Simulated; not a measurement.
**A two-dimensional sheet of InBiF₂ of the chair type: a line through a two-coordinate scan**

Aim: follow the energy of a two-dimensional sheet of InBiF₂ of the chair type (4 atoms in the cell) along one coordinate, lattice constant a of the sheet (both vectors scaled alike), with the other held at thickness: height of F3 above F4, all heights scaled alike = 4.212 Å.

Program: an electronic-structure code. Level of theory: DFT PBE+D3(BJ), scalar-relativistic, plane waves, PAW. These are calculated values, not measurements.

14 further runs of the same task are left out: 14 set aside as unsound or not needed.

## (1) Starting point

It takes space group P3m1 (No. 156, trigonal). Conventional cell: a = 4.712 Å, b = 4.712 Å, c = 33.813 Å, α = 90.00°, β = 90.00°, γ = 120.00°. In (site symmetry 3m) has 1 F at 1.85 Å as nearest neighbours. Around Bi (site symmetry 3m) lie 1 F at 1.90 Å. Around F (site symmetry 3m) lie 1 In at 1.85 Å. Around F (site symmetry 3m) lie 1 Bi at 1.90 Å.

As a file:

```
In Bi F
1.0
     4.71200    0.00000    0.00000
    -2.35600    4.08071    0.00000
     0.00000    0.00000   33.81333
In Bi F
1 1 2
Cartesian
  0.0000 2.7205 16.2239
  2.3560 1.3602 15.7682
  0.0000 2.7205 18.0781
  2.3560 1.3602 13.8661
```

This is the geometry of the first run shown, built on a cell relaxed beforehand with the same method.

## (2) The scan

Atoms count from 1 in the order of the input.

The lattice constant and the thickness of a sheet are varied, nothing relaxed.

- lattice constant a of the sheet (both vectors scaled alike): 7 values from 4.712 to 5.532 Å
- thickness: height of F3 above F4, all heights scaled alike: 7 values from 4.055 to 4.997 Å

Nothing else is relaxed. Points are written as (first, second).

## (3) Grid point (4.712 Å, 4.212 Å)

Along c the cell is not periodic, so the sheet has no images above or below.

File input.yaml:

```yaml
crystal:
  lattice:
    - [4.712, 0.0, 0.0]
    - [-2.356, 4.0807117026, 0.0]
    - [0.0, 0.0, 33.8133333376]
  atoms:
    - { symbol: In, position: [0.3333333333, 0.6666666667, 0.4798091793] }
    - { symbol: Bi, position: [0.6666666667, 0.3333333333, 0.4663315935] }
    - { symbol: F, position: [0.3333333333, 0.6666666667, 0.5346448896] }
    - { symbol: F, position: [0.6666666667, 0.3333333333, 0.4100786435] }
  periodic: [true, true, false]
basis:
  ecutwfc: 420
kpoints:
  mp_grid: { grid: [9, 9, 1] }
hamiltonian:
  xc: pbe
  dispersion: d3bj
scf:
  occupations: { method: gaussian, width: 0.1 }
output:
  forces: true
  stress: true
  eigenvalues: true
  write_density: true
  write_potential: true
  elf: true
  volumetric_format: npy
```

Started as:

```
$ dft run input.yaml --threads 1 --pin off --max-ram 3072MiB --backend cpu --events-out ev --progress --plain --runs-dir out
```

What it wrote:

```text
Warning: RAYON_NUM_THREADS=1 ignored (pool sized by the plan → 1); use --threads N
Engine: dft, x86_64-unknown-linux-gnu
Pseudopotentials: kind: paw
Pseudopotential: In, paw, valence charge 13, recommended cutoff 420 eV (normal), In.paw
Pseudopotential: Bi, paw, valence charge 15, recommended cutoff 420 eV (normal), Bi.paw
Pseudopotential: F, paw, valence charge 7, recommended cutoff 420 eV (normal), F.paw
Functional definition: PBE
  parameter kappa = 0.804
  parameter beta = 0.06672455060314922
  exchange = pbe_x(kappa = kappa, mu = beta*pi^2/3)
  correlation = pbe_c(beta = beta)
Crystal: 4 atoms, lattice volume = 650.173 Å³
Basis set: ecut = 420 eV, 12635 PW (Γ), exchange–correlation on 64×64×480 points (8 copies of the dense FFT grid, shifted against one another)
Bands: 26, of which v1, the nominal top of the filled ones, is band 21 counted from 1 (20 counted from 0)
Symmetry: 6 space group operations
Space group: P3m1 (ITA 156), of the structure as read, at distance tolerance 8.7e-5 Å
k-points: 12 of 81 (time reversal used)
Non-local potential: In, projectors of the file, l = 0: 2, l = 1: 2, l = 2: 2, l = 3: 2
Non-local potential: Bi, projectors of the file, l = 0: 2, l = 1: 2, l = 2: 2, l = 3: 2
Non-local potential: F, projectors of the file, l = 0: 2, l = 1: 2, l = 2: 1
PAW form: soft (Blöchl's): semilocal exchange-correlation on the pseudo side does not see the compensation charge
PAW one-centre angular grid: In, 590 points (default); XC on 64 Gauss nodes
PAW one-centre angular grid: Bi, 590 points (default); XC on 64 Gauss nodes
PAW one-centre angular grid: F, 110 points (default); XC on 64 Gauss nodes
Initial density: superposition of atomic densities (neutral atoms: chi_scale 0, normalization atom), corrected by the library's trained network
Initial wavefunctions: pseudopotential atomic-orbital guess
Functional: x = pbe(κ = 0.804, μ = 0.2195149727645171), c = pbe(β = 0.06672455060314922)
SCF iter   1: F=—  HF=-19609.837977 eV  |F-HF|=—  |Δ(HF+E_count)|=         —  Δρ=1.87e-3  dr2=2.79e-2  ethr=1.77e-3  ⟨swp⟩=13.4  Hψ=2426  notcnv=0
preconditioner: auto → LDOS  [insulator: Δε(μ)=0.900 eV  Ē_g=12.463 eV  σ=0.100 eV  W_gap=0.52  n_scr=72 (ndim 8)  ℏωp=7.7 eV  f_vac=0.828  D(μ)=0.31/eV (n_scr^D=2)  ε∞_Penn≈1.4  β→1.0]
SCF iter   2: F=—  HF=-19609.834424 eV  |F-HF|=—  |Δ(HF+E_count)|=   3.55e-3  Δρ=1.22e-3  dr2=1.00e-2  ethr=6.64e-5  ⟨swp⟩=3.2  Hψ=835  notcnv=0  defer=11
SCF iter   3: F=—  HF=-19609.833232 eV  |F-HF|=—  |Δ(HF+E_count)|=   1.19e-3  Δρ=9.03e-4  dr2=5.12e-3  ethr=2.38e-5  ⟨swp⟩=3.1  Hψ=681  notcnv=0  defer=11
SCF iter   4: F=—  HF=-19609.832166 eV  |F-HF|=—  |Δ(HF+E_count)|=   1.07e-3  Δρ=3.06e-4  dr2=5.92e-4  ethr=1.22e-5  ⟨swp⟩=2.2  Hψ=420  notcnv=0  defer=11
SCF iter   5: F=—  HF=-19609.832126 eV  |F-HF|=—  |Δ(HF+E_count)|=   3.95e-5  Δρ=7.38e-5  dr2=2.42e-5  ethr=1.41e-6  ⟨swp⟩=2.6  Hψ=615  notcnv=0  defer=11
SCF iter   6: F=—  HF=-19609.831677 eV  |F-HF|=—  |Δ(HF+E_count)|=   4.49e-4  Δρ=2.03e-5  dr2=1.69e-6  ethr=5.76e-8  ⟨swp⟩=3.2  Hψ=628  notcnv=0  defer=11
SCF iter   7: F=—  HF=-19609.831678 eV  |F-HF|=—  |Δ(HF+E_count)|=   1.05e-6  Δρ=1.09e-5  dr2=3.97e-7  ethr=4.03e-9  ⟨swp⟩=3.5  Hψ=685  notcnv=0  defer=11
SCF iter   8: F=-19609.831679 eV  HF=-19609.831678 eV  |F-HF|=6.21e-8  |Δ(HF+E_count)|=   3.37e-7  Δρ=2.30e-6  dr2=4.23e-8  ethr=2.38e-10  ⟨swp⟩=28.9  Hψ=3768  notcnv=0
SCF 1 converged in 8 iterations: F = -19609.831679 eV  dr2 = 4.23e-8
WARN: The output density's exchange-correlation potential varies sharply where the density is thin. Do not read a vacuum level from v_tot or v_xc, or from such a field of the output density. On a cell that repeats whose density bears no net charge and no dipole along the vacuum's axis use v_es (v_loc + v_h of the components); under efield.dipole_correction with no amplitude use v_es + v_field, which holds any external_charges[].barrier, or the levels of the report's work_function block, which leave it out; under a non-zero efield.amplitude the vacuum is tilted and has no level; on a cell that repeats and bears such a dipole with no correction it is tilted too, and efield.dipole_correction with no amplitude gives each side of its ramp a level where efield: is served; in a cell that repeats whose density bears a net charge (total_charge, or a fill off its count) it is curved and has none; of a slab under crystal.periodic whose density bears no net charge use v_es, which has a level on each side, short of where the two are joined; of another it falls or rises all the way out and has none; of a slab beside external_charges read slab_vacuum_level instead, which it has where they leave it neutral. The grid or the basis barely resolves most such structure, and the values can differ between equally converged runs; as a rule a tighter scf.convergence.dr2_threshold does not remove it. Where the density itself ripples (under the LDA too) a higher basis.ecutwfc lessens it. The files hold the spikes' plane waves up to the density's cutoff. Files: v_tot_of_output_density and the like, and their columns of v_z.tsv (output.write_potential); v_xc_of_output_density and the like, and their columns of v_comp_z.tsv (output.write_potential_components). Measured: with its Gaussian average of σ = 0.25 Å subtracted twice, the exchange-correlation potential is over 0.1 eV at 1308 of the grid points where the equally averaged density (valence and model cores) is under 1e-3 e/Å³, and 0.804 eV at the most among them, at an averaged density of 8.5e-4 e/Å³. The input density's (outcome.potential() and, of a run that writes arrays, v_tot and v_xc) is over 0.1 eV, so measured, at 1282 points of its own thin density, 0.805 eV at the most. See output.write_potential in the manual, Limitations
SCF converged after 8 iterations
Free energy (F): -19609.831679 eV
Harris-Foulkes:  -19609.831678 eV  (|F-HF|=6.21e-8)
Internal energy: -19609.830124 eV  (E = F + TS)
E sigma→0 (E₀):  -19609.830901 eV
Entropy (-TS):   -0.001554 eV (-0.389 meV/atom)
Fermi energy:    -6.618237 eV
--- Per-component energies (eV) ---
  E_band       = -822.285797
  E_kinetic    = 964.631639
  E_local      = -62614.061411  (includes V_loc(G=0)·N_el)
  E_nonlocal   = 1076.708974
  E_hartree    = 30461.460704
  E_xc         = -526.247342
  E_vxc        = -448.299672  (∫ρ·V_xc dr)
  E_paw        = -15221.465784  (= ΣΔE_a)
  E_vpaw       = -724.187028  (= ΣTr[D̂ρ^β])
  E_aug_tail   = 0.003603  (compensation charges beyond the density's cutoff)
  E_ewald      = 26249.541309
  E_disp       = -0.401817  (pairwise vdW)
  E_smearing   = -0.001554  (= −TS)
  E_closure    = 0.000000  (closes the sum)
  Σ components = -19609.831679   (vs F -19609.831679, Δ=0.00e0)
--- Forces (eV/Å), atoms counted from 1 ---
  atom   1  In    -0.00000000    -0.00000000    -2.74783376
  atom   2  Bi     0.00000000     0.00000000     3.01459675
  atom   3  F      0.00000000    -0.00000000     3.60395479
  atom   4  F     -0.00000000    -0.00000000    -3.87065580
  max |Σ_I F_I| component: 6.20e-5 eV/Å
--- 2D stress c σ (N/m, compression-positive) ---
        4.287700       0.000000       0.000000
       -0.000000       4.287700       0.000000
        0.000000       0.000000       0.000000
  P = ½ c Tr σ = 4.2877 N/m
--- Band table (eV; the first three rows and the last of 12) ---
  k-point 0: bands = ["-31.4719", "-29.4619", "-29.4619", "-29.3944", "-29.3944", "-29.1726", "-28.2845", "-20.9859", "-20.9859", "-20.8110", "-20.8110", "-20.7878", "-17.8752", "-12.2160", "-11.0814", "-11.0814", "-10.5492", "-9.9194", "-9.9194", "-6.9062", "-6.6211", "-6.6211", "-4.7907", "-2.3866", "-2.3866", "-1.2028"]
  k-point 1: bands = ["-31.4717", "-29.4624", "-29.4620", "-29.3952", "-29.3943", "-29.1722", "-28.2836", "-21.0014", "-20.9795", "-20.8133", "-20.8114", "-20.7653", "-17.8185", "-12.2337", "-11.1276", "-11.0932", "-10.6251", "-9.9294", "-9.9143", "-7.8824", "-6.7985", "-5.7386", "-4.5609", "-2.5192", "-1.9943", "-1.0057"]
  k-point 2: bands = ["-31.4714", "-29.4637", "-29.4622", "-29.3972", "-29.3940", "-29.1710", "-28.2812", "-21.0312", "-20.9631", "-20.8180", "-20.8126", "-20.7191", "-17.6613", "-12.3156", "-11.2872", "-11.1247", "-10.8010", "-9.9554", "-9.9016", "-8.7076", "-7.1613", "-5.1843", "-4.2329", "-2.0398", "-1.0008", "-0.6004"]
  k-point 11: bands = ["-31.4705", "-29.4658", "-29.4636", "-29.4012", "-29.3943", "-29.1684", "-28.2754", "-21.0859", "-20.9088", "-20.8254", "-20.8199", "-20.6422", "-17.1788", "-12.8065", "-11.5818", "-11.4106", "-11.0093", "-10.1762", "-9.7890", "-9.3291", "-8.5600", "-3.4457", "-2.0943", "-1.1892", "-1.0954", "-0.2984"]
```

Wall time 39 s (1 thread of Intel Xeon Platinum 8375C at 2.90GHz (Ice Lake), shared host); peak memory 0.76 GiB.

Read from this run: work function 6.95 eV (top face), 6.29 eV (bottom face).

Plane-averaged electrostatic potential energy of an electron across the slab, counted from the Fermi level:

(z (Å), V (eV)): (7.89, 6.29), (8.17, 6.29), (8.45, 6.29), (8.74, 6.29), (9.30, 6.29), (9.58, 6.29), (9.86, 6.29), (10.14, 6.29), (10.43, 6.29), (10.71, 6.29), (11.27, 6.29), (11.55, 6.29), (11.83, 6.29), (12.12, 6.28), (12.40, 6.26), (12.68, 6.21), (13.24, 5.41), (13.53, 3.54), (13.81, 2.24), (14.09, 1.90), (14.37, 2.34), (14.65, 1.83), (15.22, -5.39), (15.50, -10.85), (15.78, -14.28), (16.06, -14.12), (16.34, -10.61), (16.62, -6.13), (17.19, 1.21), (17.47, 2.73), (17.75, 2.39), (18.03, 2.43), (18.32, 3.45), (18.60, 5.32), (19.16, 6.82), (19.44, 6.90), (19.72, 6.93), (20.01, 6.94), (20.29, 6.94), (20.57, 6.95), (21.13, 6.95), (21.42, 6.95), (21.70, 6.95), (21.98, 6.95), (22.26, 6.95), (22.54, 6.95), (23.11, 6.95), (23.39, 6.95), (23.67, 6.95), (23.95, 6.95)

Density in a lattice plane of the grid's cell (edges 4.71 and 33.81 Å, at 0.333 of the third edge), which holds Bi and F.

Values in e/Å³, 12 rows by 6 columns:
```
0.00 0.00 0.00 0.00 0.00 0.00
0.00 0.00 0.00 0.00 0.00 0.00
0.00 0.00 0.00 0.00 0.00 0.00
0.00 0.00 0.00 0.00 0.00 0.00
0.00 0.00 0.00 0.00 0.00 0.00
0.07 0.07 0.07 0.17 0.40 0.17
0.02 0.01 0.02 0.63 9.98 0.62
0.00 0.00 0.00 0.00 0.00 0.00
0.00 0.00 0.00 0.00 0.00 0.00
0.00 0.00 0.00 0.00 0.00 0.00
0.00 0.00 0.00 0.00 0.00 0.00
0.00 0.00 0.00 0.00 0.00 0.00
```
Columns run along the first of these edges and rows up along the second, over one cell in 6 and 12 even steps from the bottom left corner. Atoms in the plane (fractional): Bi at (0.67, 0.47), F at (0.67, 0.41).

ELF in the same plane.

Values, 12 rows by 6 columns:
```
0.00 0.00 0.00 0.00 0.00 0.00
0.00 0.00 0.00 0.00 0.00 0.00
0.00 0.00 0.00 0.00 0.00 0.00
0.00 0.00 0.00 0.00 0.00 0.00
0.01 0.01 0.01 0.00 0.00 0.00
0.19 0.14 0.19 0.42 0.49 0.42
0.03 0.01 0.03 0.71 0.52 0.71
0.00 0.00 0.00 0.00 0.00 0.00
0.00 0.00 0.00 0.00 0.00 0.00
0.00 0.00 0.00 0.00 0.00 0.00
0.00 0.00 0.00 0.00 0.00 0.00
0.00 0.00 0.00 0.00 0.00 0.00
```
Columns run along the first of these edges and rows up along the second, over one cell in 6 and 12 even steps from the bottom left corner. Atoms in the plane (fractional): Bi at (0.67, 0.47), F at (0.67, 0.41).

Both are smooth fields of the valence electrons: close to the nuclei they are not physical.

The highest ELF values outside the cores: 0.84 beside F, off the lines to its neighbours, 0.6 Å from F; 0.58 on the Bi–In line, 1.4 Å from Bi; 0.58 beside Bi, off the lines to its neighbours, 1.4 Å from Bi.

## (4) Point (4.849 Å, 4.212 Å)

Edit input.yaml of step 3 so:

```diff
@@ -2,4 +2,4 @@
   lattice:
-    - [4.712, 0.0, 0.0]
-    - [-2.356, 4.0807117026, 0.0]
+    - [4.849, 0.0, 0.0]
+    - [-2.4245, 4.199357183, 0.0]
     - [0.0, 0.0, 33.8133333376]
@@ -24,5 +24 @@
   eigenvalues: true
-  write_density: true
-  write_potential: true
-  elf: true
-  volumetric_format: npy
```

Started as:

```
$ dft run input.yaml --threads 1 --pin off --max-ram 3072MiB --backend cpu --events-out ev --progress --plain --runs-dir out
```

What it wrote, shortened:

```text
[...]
SCF converged after 8 iterations
Free energy (F): -19610.065265 eV
[...]
E sigma→0 (E₀):  -19610.064404 eV
Entropy (-TS):   -0.001721 eV (-0.430 meV/atom)
Fermi energy:    -6.589725 eV
[...]
--- Forces (eV/Å), atoms counted from 1 ---
  atom   1  In    -0.00000000    -0.00000000    -2.95484012
  atom   2  Bi     0.00000000     0.00000000     3.22173028
  atom   3  F      0.00000000    -0.00000000     3.57172171
  atom   4  F     -0.00000000    -0.00000000    -3.83858345
[...]
--- 2D stress c σ (N/m, compression-positive) ---
        2.418247       0.000000       0.000000
        0.000000       2.418247       0.000000
        0.000000       0.000000       0.000000
  P = ½ c Tr σ = 2.4182 N/m
--- Band table (eV; the first three rows and the last of 12) ---
  k-point 0: bands = ["-31.3751", "-29.3342", "-29.3342", "-29.2562", "-29.2562", "-29.0904", "-28.1680", "-20.7866", "-20.7866", "-20.6434", "-20.6434", "-20.5802", "-17.5963", "-12.0915", "-11.0121", "-11.0121", "-10.5315", "-9.8495", "-9.8495", "-7.0381", "-6.5963", "-6.5963", [...]
[...]
```

Wall time 29 s (1 thread of Intel Xeon Platinum 8375C at 2.90GHz (Ice Lake), shared host); peak memory 0.79 GiB.

This gives work function 6.90 eV (top face), 6.28 eV (bottom face).

## (5) Point (4.985 Å, 4.212 Å)

Edit input.yaml of step 4 so:

```diff
@@ -2,4 +2,4 @@
   lattice:
-    - [4.849, 0.0, 0.0]
-    - [-2.4245, 4.199357183, 0.0]
+    - [4.985, 0.0, 0.0]
+    - [-2.4925, 4.3171366379, 0.0]
     - [0.0, 0.0, 33.8133333376]
```

Started as:

```
$ dft run input.yaml --threads 1 --pin off --max-ram 3072MiB --backend cpu --events-out ev --progress --plain --runs-dir out
```

What it wrote, shortened:

```text
Warning: RAYON_NUM_THREADS=1 ignored (pool sized by the plan → 1); use --threads N
[...]
[... 5 set-up lines as earlier in the session ...]
[...]
Crystal: 4 atoms, lattice volume = 727.694 Å³
Basis set: ecut = 420 eV, 14231 PW (Γ), exchange–correlation on 72×72×480 points (8 copies of the dense FFT grid, shifted against one another)
Bands: 26, of which v1, the nominal top of the filled ones, is band 21 counted from 1 (20 counted from 0)
[... 1 set-up line as earlier in the session ...]
Space group: P3m1 (ITA 156), of the structure as read, at distance tolerance 9.0e-5 Å
k-points: 12 of 81 (time reversal used)
[...]
SCF iter   1: F=—  HF=-19610.191025 eV  |F-HF|=—  |Δ(HF+E_count)|=         —  Δρ=1.40e-3  dr2=2.00e-2  ethr=1.77e-3  ⟨swp⟩=12.9  Hψ=2256  notcnv=0
[...]
SCF iter   7: F=-19610.188568 eV  HF=-19610.188567 eV  |F-HF|=3.94e-7  |Δ(HF+E_count)|=   1.70e-6  Δρ=3.99e-6  dr2=8.06e-8  ethr=2.38e-10  ⟨swp⟩=21.2  Hψ=2336  notcnv=0
[...]
SCF converged after 7 iterations
Free energy (F): -19610.188568 eV
[...]
E sigma→0 (E₀):  -19610.187611 eV
Entropy (-TS):   -0.001914 eV (-0.478 meV/atom)
Fermi energy:    -6.543091 eV
[...]
--- Forces (eV/Å), atoms counted from 1 ---
  atom   1  In     0.00000000    -0.00000000    -3.10788892
  atom   2  Bi     0.00000000     0.00000000     3.36946517
  atom   3  F     -0.00000000    -0.00000000     3.54595956
  atom   4  F      0.00000000     0.00000000    -3.80740880
[...]
--- 2D stress c σ (N/m, compression-positive) ---
        1.072041       0.000000       0.000000
        0.000000       1.072041       0.000000
        0.000000       0.000000       0.000000
  P = ½ c Tr σ = 1.0720 N/m
--- Band table (eV; the first three rows and the last of 12) ---
[... band rows left out ...]
[...]
```

Wall time 36 s (1 thread of Intel Xeon Platinum 8375C at 2.90GHz (Ice Lake), shared host); peak memory 0.81 GiB.

This gives work function 6.83 eV (top face), 6.25 eV (bottom face).

[end of part 1 of 2]
